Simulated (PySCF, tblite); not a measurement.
# C₄H₁₀BrGeN: geometry, infrared bands and NMR shifts

Aim: predict the infrared bands and NMR shifts of C₄H₁₀BrGeN (`C=[CH][Ge@H]([Br])[N](C)C`).

Programs: tblite 0.8.0 and PySCF 2.14.0, with density-fitted response routines of our own. Each step states its level of theory. These are calculated values for one molecule in the gas phase, unless marked as measured. Atoms are numbered from 0 throughout.

## (1) The starting structure

17 atoms, charge 0, multiplicity 1; geometry from: force field or distance geometry start.

Bonds of the start (Å): C0–C1 1.34, C1–Ge2 1.92, Ge2–Br3 2.34, Ge2–N4 1.85, N4–C5 1.46, N4–C6 1.46, C0–H7 1.09, C0–H8 1.09, C1–H9 1.10, Ge2–H10 1.54, C5–H11 1.09, C5–H12 1.13, C5–H13 1.11, C6–H14 1.09, C6–H15 1.12, C6–H16 1.10.

## (2) Optimising the geometry with GFN2-xTB

What the job is given:

```
{"job": {"kind": "relax", "xc": "GFN2-xTB", "basis": "xTB"}, "charge": 0, "multiplicity": 1}
C      2.761300    -0.318100     1.037500
C      2.057000    -1.089200     0.201200
Ge     0.540100    -0.400100    -0.751300
Br     1.255800     1.479500    -1.945200
N     -0.832900     0.154500     0.355700
C     -2.033000    -0.666100     0.254100
C     -1.207400     1.506200    -0.061400
H      3.617000    -0.722900     1.576100
H      2.447800     0.722600     1.166600
H      2.370900    -2.137600     0.090300
H      0.047100    -1.431500    -1.788400
H     -1.965300    -1.382000    -0.563300
H     -2.931200    -0.014800     0.063300
H     -2.251000    -1.169500     1.213400
H     -0.714600     1.694100    -1.010100
H     -2.314400     1.562800    -0.237800
H     -0.854200     2.224100     0.688200
```

The run is started by

```
OMP_NUM_THREADS=1 python probes_run.py task.json out
```

One launch serves the whole session: the jobs run in the order shown.

The log of the run:

```text
step      E/eV     max force
  0    -613.88948    1.614
  1    -614.04171    1.172
  2    -614.16636    0.916
  3    -614.25167    0.994
  4    -614.41505    0.990
  5    -614.52944    0.615
  6    -614.57328    0.513
  7    -614.60861    0.598
  8    -614.64314    0.694
  9    -614.67316    0.519
 10    -614.69384    0.355
 11    -614.71113    0.450
 12    -614.73403    0.580
 13    -614.76459    0.500
 14    -614.78828    0.479
 15    -614.80703    0.376
 16    -614.83119    0.411
 17    -614.85193    0.348
 18    -614.86521    0.387
 19    -614.88007    0.292
 20    -614.89258    0.253
 21    -614.91013    0.294
 22    -614.91891    0.361
 23    -614.92949    0.275
 24    -614.93529    0.170
 25    -614.94120    0.173
 26    -614.94771    0.236
 27    -614.95667    0.322
 28    -614.96795    0.319
 29    -614.97965    0.298
 30    -614.98904    0.265
 31    -614.99665    0.260
 32    -615.00468    0.298
 33    -615.01217    0.217
 34    -615.01586    0.130
 35    -615.01780    0.113
 36    -615.02017    0.129
 37    -615.02333    0.186
 38    -615.02739    0.204
 39    -615.03144    0.202
 40    -615.03504    0.187
 41    -615.03828    0.165
 42    -615.04190    0.217
 43    -615.04560    0.215
 44    -615.04856    0.117
 45    -615.05021    0.087
 46    -615.05152    0.093
 47    -615.05292    0.125
 48    -615.05451    0.110
 49    -615.05601    0.100
 50    -615.05734    0.086
 51    -615.05851    0.092
 52    -615.05960    0.080
 53    -615.06057    0.058
 54    -615.06132    0.042
 55    -615.06178    0.039
 56    -615.06207    0.035
 57    -615.06228    0.029
 58    -615.06246    0.035
 59    -615.06262    0.031
 60    -615.06277    0.027
 61    -615.06292    0.035
 62    -615.06312    0.041
 63    -615.06340    0.051
 64    -615.06383    0.057
 65    -615.06441    0.067
 66    -615.06508    0.064
 67    -615.06571    0.056
 68    -615.06629    0.063
 69    -615.06687    0.056
 70    -615.06747    0.066
 71    -615.06797    0.053
 72    -615.06835    0.050
 73    -615.06866    0.040
 74    -615.06903    0.053
 75    -615.06947    0.059
 76    -615.06989    0.044
 77    -615.07020    0.050
 78    -615.07052    0.048
 79    -615.07100    0.055
 80    -615.07172    0.073
 81    -615.07250    0.071
 82    -615.07310    0.059
 83    -615.07353    0.063
 84    -615.07394    0.071
 85    -615.07444    0.063
 86    -615.07542    0.065
 87    -615.07618    0.081
 88    -615.07747    0.127
 89    -615.07939    0.153
 90    -615.08208    0.155
 91    -615.08408    0.164
 92    -615.08346    0.215
 93    -615.08622    0.121
 94    -615.08689    0.064
 95    -615.08743    0.052
 96    -615.08824    0.042
 97    -615.08846    0.040
 98    -615.08879    0.049
 99    -615.08913    0.045
100    -615.08956    0.047
101    -615.08993    0.053
102    -615.09031    0.072
103    -615.09066    0.086
104    -615.09130    0.079
105    -615.09214    0.055
106    -615.09303    0.059
107    -615.09354    0.060
108    -615.09405    0.053
109    -615.09457    0.091
110    -615.09501    0.048
111    -615.09553    0.049
112    -615.09599    0.044
113    -615.09633    0.051
114    -615.09682    0.055
115    -615.09740    0.063
116    -615.09816    0.058
117    -615.09888    0.074
118    -615.09945    0.077
119    -615.09993    0.057
120    -615.10047    0.057
121    -615.10098    0.047
122    -615.10131    0.043
123    -615.10146    0.027
124    -615.10157    0.026
125    -615.10173    0.025
126    -615.10190    0.033
127    -615.10206    0.037
128    -615.10221    0.038
129    -615.10242    0.033
130    -615.10269    0.033
131    -615.10297    0.034
132    -615.10319    0.037
133    -615.10337    0.036
134    -615.10352    0.032
135    -615.10367    0.022
136    -615.10380    0.032
137    -615.10394    0.033
138    -615.10409    0.030
139    -615.10432    0.037
140    -615.10461    0.042
141    -615.10490    0.037
142    -615.10518    0.036
143    -615.10545    0.047
144    -615.10572    0.058
145    -615.10596    0.047
146    -615.10616    0.025
147    -615.10626    0.021
148    -615.10637    0.033
149    -615.10651    0.042
150    -615.10665    0.037
151    -615.10675    0.021
152    -615.10681    0.015
153    -615.10684    0.014
154    -615.10687    0.013
155    -615.10689    0.011
156    -615.10691    0.010
157    -615.10692    0.012
158    -615.10695    0.013
159    -615.10698    0.013
160    -615.10701    0.013
161    -615.10704    0.015
162    -615.10707    0.014
163    -615.10710    0.010
```

Relaxation path: (not every step is listed)

```csv
step,energy from step 0 (eV),largest force (eV/Å)
0,0.0000,1.6144
1,-0.1522,1.1721
2,-0.2769,0.9160
3,-0.3622,0.9945
4,-0.5256,0.9897
5,-0.6400,0.6151
6,-0.6838,0.5133
7,-0.7191,0.5976
8,-0.7537,0.6945
23,-1.0400,0.2753
38,-1.1379,0.2038
53,-1.1711,0.0578
68,-1.1768,0.0628
83,-1.1840,0.0634
98,-1.1993,0.0487
113,-1.2068,0.0510
128,-1.2127,0.0381
143,-1.2160,0.0472
158,-1.2175,0.0126
159,-1.2175,0.0125
160,-1.2175,0.0127
161,-1.2176,0.0147
162,-1.2176,0.0139
163,-1.2176,0.0102
```

Close pairs (by a distance rule), those that changed most:

```csv
bond,before (Å),after (Å),change (Å)
C1–Ge2,1.919,1.979,+0.060
Ge2–Br3,2.339,2.283,-0.056
C5–H12,1.126,1.093,-0.033
C6–H15,1.122,1.093,-0.030
Ge2–H10,1.544,1.522,-0.021
C1–H9,1.100,1.082,-0.018
C0–C1,1.338,1.321,-0.016
N4–C6,1.463,1.447,-0.016
```

The end geometry stands in the next job.

## (3) Harmonic vibrations with GFN2-xTB

What the job is given:

```
{"job": {"kind": "ir", "xc": "GFN2-xTB", "basis": "xTB"}, "charge": 0, "multiplicity": 1}
C      2.921549    -0.053139     0.732963
C      1.881553    -0.836116     0.505701
Ge     0.537569    -0.510328    -0.910100
Br     1.417230     1.078111    -2.293168
N     -1.097546     0.178861    -0.435142
C     -2.191022    -0.715536    -0.130675
C     -1.151850     1.395749     0.346379
H      3.618006    -0.242623     1.536043
H      3.133627     0.806278     0.112969
H      1.692752    -1.693262     1.137621
H      0.199861    -1.724186    -1.764469
H     -2.099499    -1.619427    -0.732343
H     -3.136639    -0.227101    -0.379432
H     -2.220233    -0.998072     0.929268
H     -0.330581     2.054457     0.061460
H     -2.092557     1.914842     0.146325
H     -1.089218     1.203524     1.425615
```

The log of the run:

```text
mode    cm-1     km/mol
  1      40.1      0.09
  2      48.9      0.06
  3      90.7      0.84
  4     107.9      4.44
  5     120.0      5.01
  6     183.9     10.23
  7     221.2      0.52
  8     254.8      1.38
  9     272.3      4.77
 10     295.7     17.23
 11     316.7     10.21
 12     335.4     25.86
 13     470.1     33.33
 14     504.6     31.86
 15     526.0     24.72
 16     616.8    220.56
 17     677.5    175.34
 18     916.8     10.76
 19     973.8     75.26
 20     981.7      8.93
 21    1016.0     18.32
 22    1056.6      0.91
 23    1092.3      0.92
 24    1131.3      3.73
 25    1191.6     47.71
 26    1230.5     16.53
 27    1241.0     13.34
 28    1399.1     10.18
 29    1420.6      3.08
 30    1430.5      1.03
 31    1471.4      1.04
 32    1479.2      4.38
 33    1501.2     10.25
 34    1509.2      1.23
 35    1648.6      3.68
 36    1831.6    357.24
 37    2878.4     50.97
 38    2883.7     86.78
 39    2956.0     31.79
 40    2961.0     74.67
 41    2989.0     38.12
 42    2995.7     34.42
 43    3035.7     32.53
 44    3060.7     14.37
 45    3084.8     52.27
```

The strongest bands and the atoms that carry them (share of the mass-weighted mode):

```csv
cm⁻¹,km/mol,atoms
617,220.6,H10 88 %
678,175.3,H10 89 %
974,75.3,"N4 24 %, C6 23 %, C5 22 %, H11 15 %"
1832,357.2,H10 98 %
2878,51.0,H16 89 %
2884,86.8,H13 88 %
2961,74.7,H15 83 %
3085,52.3,"H7 56 %, H8 33 %"
```

## (4) Nuclear shieldings: PBE0/pcSseg-1

The job, as its differences from that of step 3:

```diff
@@ -1,2 +1,2 @@
-{"job": {"kind": "ir", "xc": "GFN2-xTB", "basis": "xTB"}, "charge": 0, "multiplicity": 1}
+{"job": {"kind": "nmr", "xc": "PBE0", "basis": "pcSseg-1"}, "charge": 0, "multiplicity": 1}
 C      2.921549    -0.053139     0.732963
```

With the program's defaults for keys left out, this is: GIAO PBE0/pcSseg-1 NMR shielding, non-relativistic, gas phase.

The log of the run:

```text
coarse grid: 65312 points
cycle   1  E = -4862.9330724292  dE = -1.269e+00  |g| = 1.163e+00  |ddm| = 3.844e+00
cycle   2  E = -4862.8823937972  dE =  5.068e-02  |g| = 1.107e+00  |ddm| = 1.238e+00
cycle   3  E = -4863.0216022691  dE = -1.392e-01  |g| = 2.403e-01  |ddm| = 8.738e-01
cycle   4  E = -4863.0300281305  dE = -8.426e-03  |g| = 8.534e-02  |ddm| = 2.211e-01
cycle   5  E = -4863.0314411622  dE = -1.413e-03  |g| = 1.979e-02  |ddm| = 8.204e-02
cycle   6  E = -4863.0315176138  dE = -7.645e-05  |g| = 3.270e-03  |ddm| = 1.782e-02
cycle   7  E = -4863.0315191262  dE = -1.512e-06  |g| = 1.720e-03  |ddm| = 3.883e-03
final grid: 135656 points
cycle   8  E = -4863.0315461147  dE =  1.369e-06  |g| = 2.948e-03  |ddm| = 4.016e-03
cycle   9  E = -4863.0315412673  dE =  4.847e-06  |g| = 5.228e-03  |ddm| = 6.051e-03
cycle  10  E = -4863.0315483366  dE = -7.069e-06  |g| = 2.033e-04  |ddm| = 3.963e-03
cycle  11  E = -4863.0315483465  dE = -9.887e-09  |g| = 2.463e-05  |ddm| = 2.231e-04
cycle  12  E = -4863.0315483466  dE = -1.019e-10  |g| = 1.237e-05  |ddm| = 3.397e-05
converged SCF energy = -4863.0315483466

GIAO shielding tensors (ppm)
atom      isotropic    diamagn.    paramagn.     s11        s22        s33       span
  0 C       43.208     253.522    -210.314    -81.636     39.856    171.404    253.040
  1 C       45.873     261.589    -215.716    -61.489     38.211    160.897    222.385
  2 Ge    1280.144    2756.407   -1476.263   1176.910   1300.587   1362.936    186.026
  3 Br    2748.871    3125.707    -376.836   2431.109   2897.809   2917.694    486.585
  4 N      218.788     330.255    -111.467    183.785    211.467    261.112     77.327
  5 C      143.065     244.681    -101.615    119.215    124.860    185.120     65.904
  6 C      146.917     246.842     -99.925    122.481    134.744    183.526     61.045
  7 H       25.033      28.147      -3.114     22.369     24.162     28.567      6.198
  8 H       25.111      31.656      -6.546     21.189     22.699     31.443     10.254
  9 H       25.336      32.314      -6.978     23.599     23.872     28.536      4.937
 10 H       25.921      29.032      -3.111     19.042     21.126     37.594     18.551
 11 H       28.612      29.980      -1.368     23.563     26.937     35.337     11.774
 12 H       28.925      28.775       0.149     23.926     26.101     36.747     12.821
 13 H       29.118      30.130      -1.012     23.842     26.814     36.698     12.857
 14 H       28.463      31.542      -3.080     22.139     29.809     33.440     11.301
 15 H       29.294      29.951      -0.656     24.990     25.995     36.897     11.907
 16 H       29.386      31.491      -2.105     24.406     27.216     36.536     12.129
```

It took 48 s on 1 thread of Arm Neoverse V2, shared host; peak memory 1.1 GiB.

Shifts follow as δ = σ(reference) − σ, with reference shieldings (ppm) from runs at the same level and on the same kind of geometry: ¹H TMS 31.72, ¹³C TMS 186.9, ¹⁵N NH3 267.7, ⁷³Ge GeMe4 1331, ⁷⁹Br HBr 2622. The references are single molecules in the gas phase, so shifts against H2O, NH3, PH3, H3PO4 or CFCl3 are not on the usual liquid scales and can be off by tens of ppm. Atoms listed in one row are averaged.

```csv
atoms,environment,σ (ppm),δ (ppm)
C0,terminal =CH2 carbon,43.2,143.7
C1,alkene CH,45.9,141.1
"C5, C6",methyl carbon bonded to N,145.0,41.9
H7,hydrogen on a terminal =CH2 carbon,25.03,6.68
H8,hydrogen on a terminal =CH2 carbon,25.11,6.61
H9,hydrogen on an alkene CH,25.34,6.38
H10,"hydrogen on a germanium bonded to C, Br, N",25.92,5.80
"H11, H12, H13, H14, H15, H16",hydrogen on a methyl carbon bonded to N,28.97,2.75
Ge2,"germanium bonded to C, Br, N, H",1280,51
Br3,bromine bonded to Ge,2749,-127
N4,"nitrogen bonded to 2 C, Ge",218.8,48.9
```

The run also stored atomic charges by several schemes (e):

```csv
atoms,Mulliken,IAO,Hirshfeld,ESP fit
C0,-0.11,-0.27,-0.08,-0.42
C1,-0.52,-0.40,-0.14,-0.07
Ge2,0.95,0.83,0.40,0.18
Br3,-0.37,-0.28,-0.13,-0.17
N4,-0.85,-0.46,-0.18,-0.13
"C5, C6",-0.07,-0.30,-0.08,-0.41
```

Mayer bond orders: C0–C1 1.96, C1–Ge2 0.86, Ge2–Br3 0.91, Ge2–N4 0.88, N4–C5 0.97, N4–C6 0.95.

## (5) Outcome

```
                                                               quantity                             value
                              strongest single infrared mode (GFN2-xTB)             1832 cm⁻¹, 357 km/mol
                                           zero-point energy (GFN2-xTB)                     80.7 kcal/mol
¹³C shifts against TMS (PBE0/pcSseg-1, means over atoms taken as alike)            143.7, 141.1, 41.9 ppm
 ¹H shifts against TMS (PBE0/pcSseg-1, means over atoms taken as alike)  6.68, 6.61, 6.38, 5.80, 2.75 ppm
                              ⁷³Ge shifts against GeMe4 (PBE0/pcSseg-1)                            51 ppm
                                ⁷⁹Br shifts against HBr (PBE0/pcSseg-1)                          -127 ppm
                                 ¹⁵N shifts against NH3 (PBE0/pcSseg-1)                          48.9 ppm
```

In words: The optimisation took 163 steps and gained 1.218 eV; among the close pairs (by a distance rule), C1–Ge2 changed most, from 1.919 to 1.979 Å. All 45 modes are real, so the xTB geometry is a minimum. The strongest single mode, at 1832 cm⁻¹, moves mainly H10. Unscaled tight-binding wavenumbers are off by several per cent, some by more. Its intensities can rank the bands wrongly. The most deshielded carbon is C0 (terminal =CH2 carbon), at 143.7 ppm: as expected for a trigonal carbon in a double bond. At PBE0/pcSseg-1: Shielding is most anisotropic at Br3 (span 487 ppm, paramagnetic term -377 ppm). Spin-orbit coupling is left out, which matters for shieldings and couplings at and beside the heavy atoms.
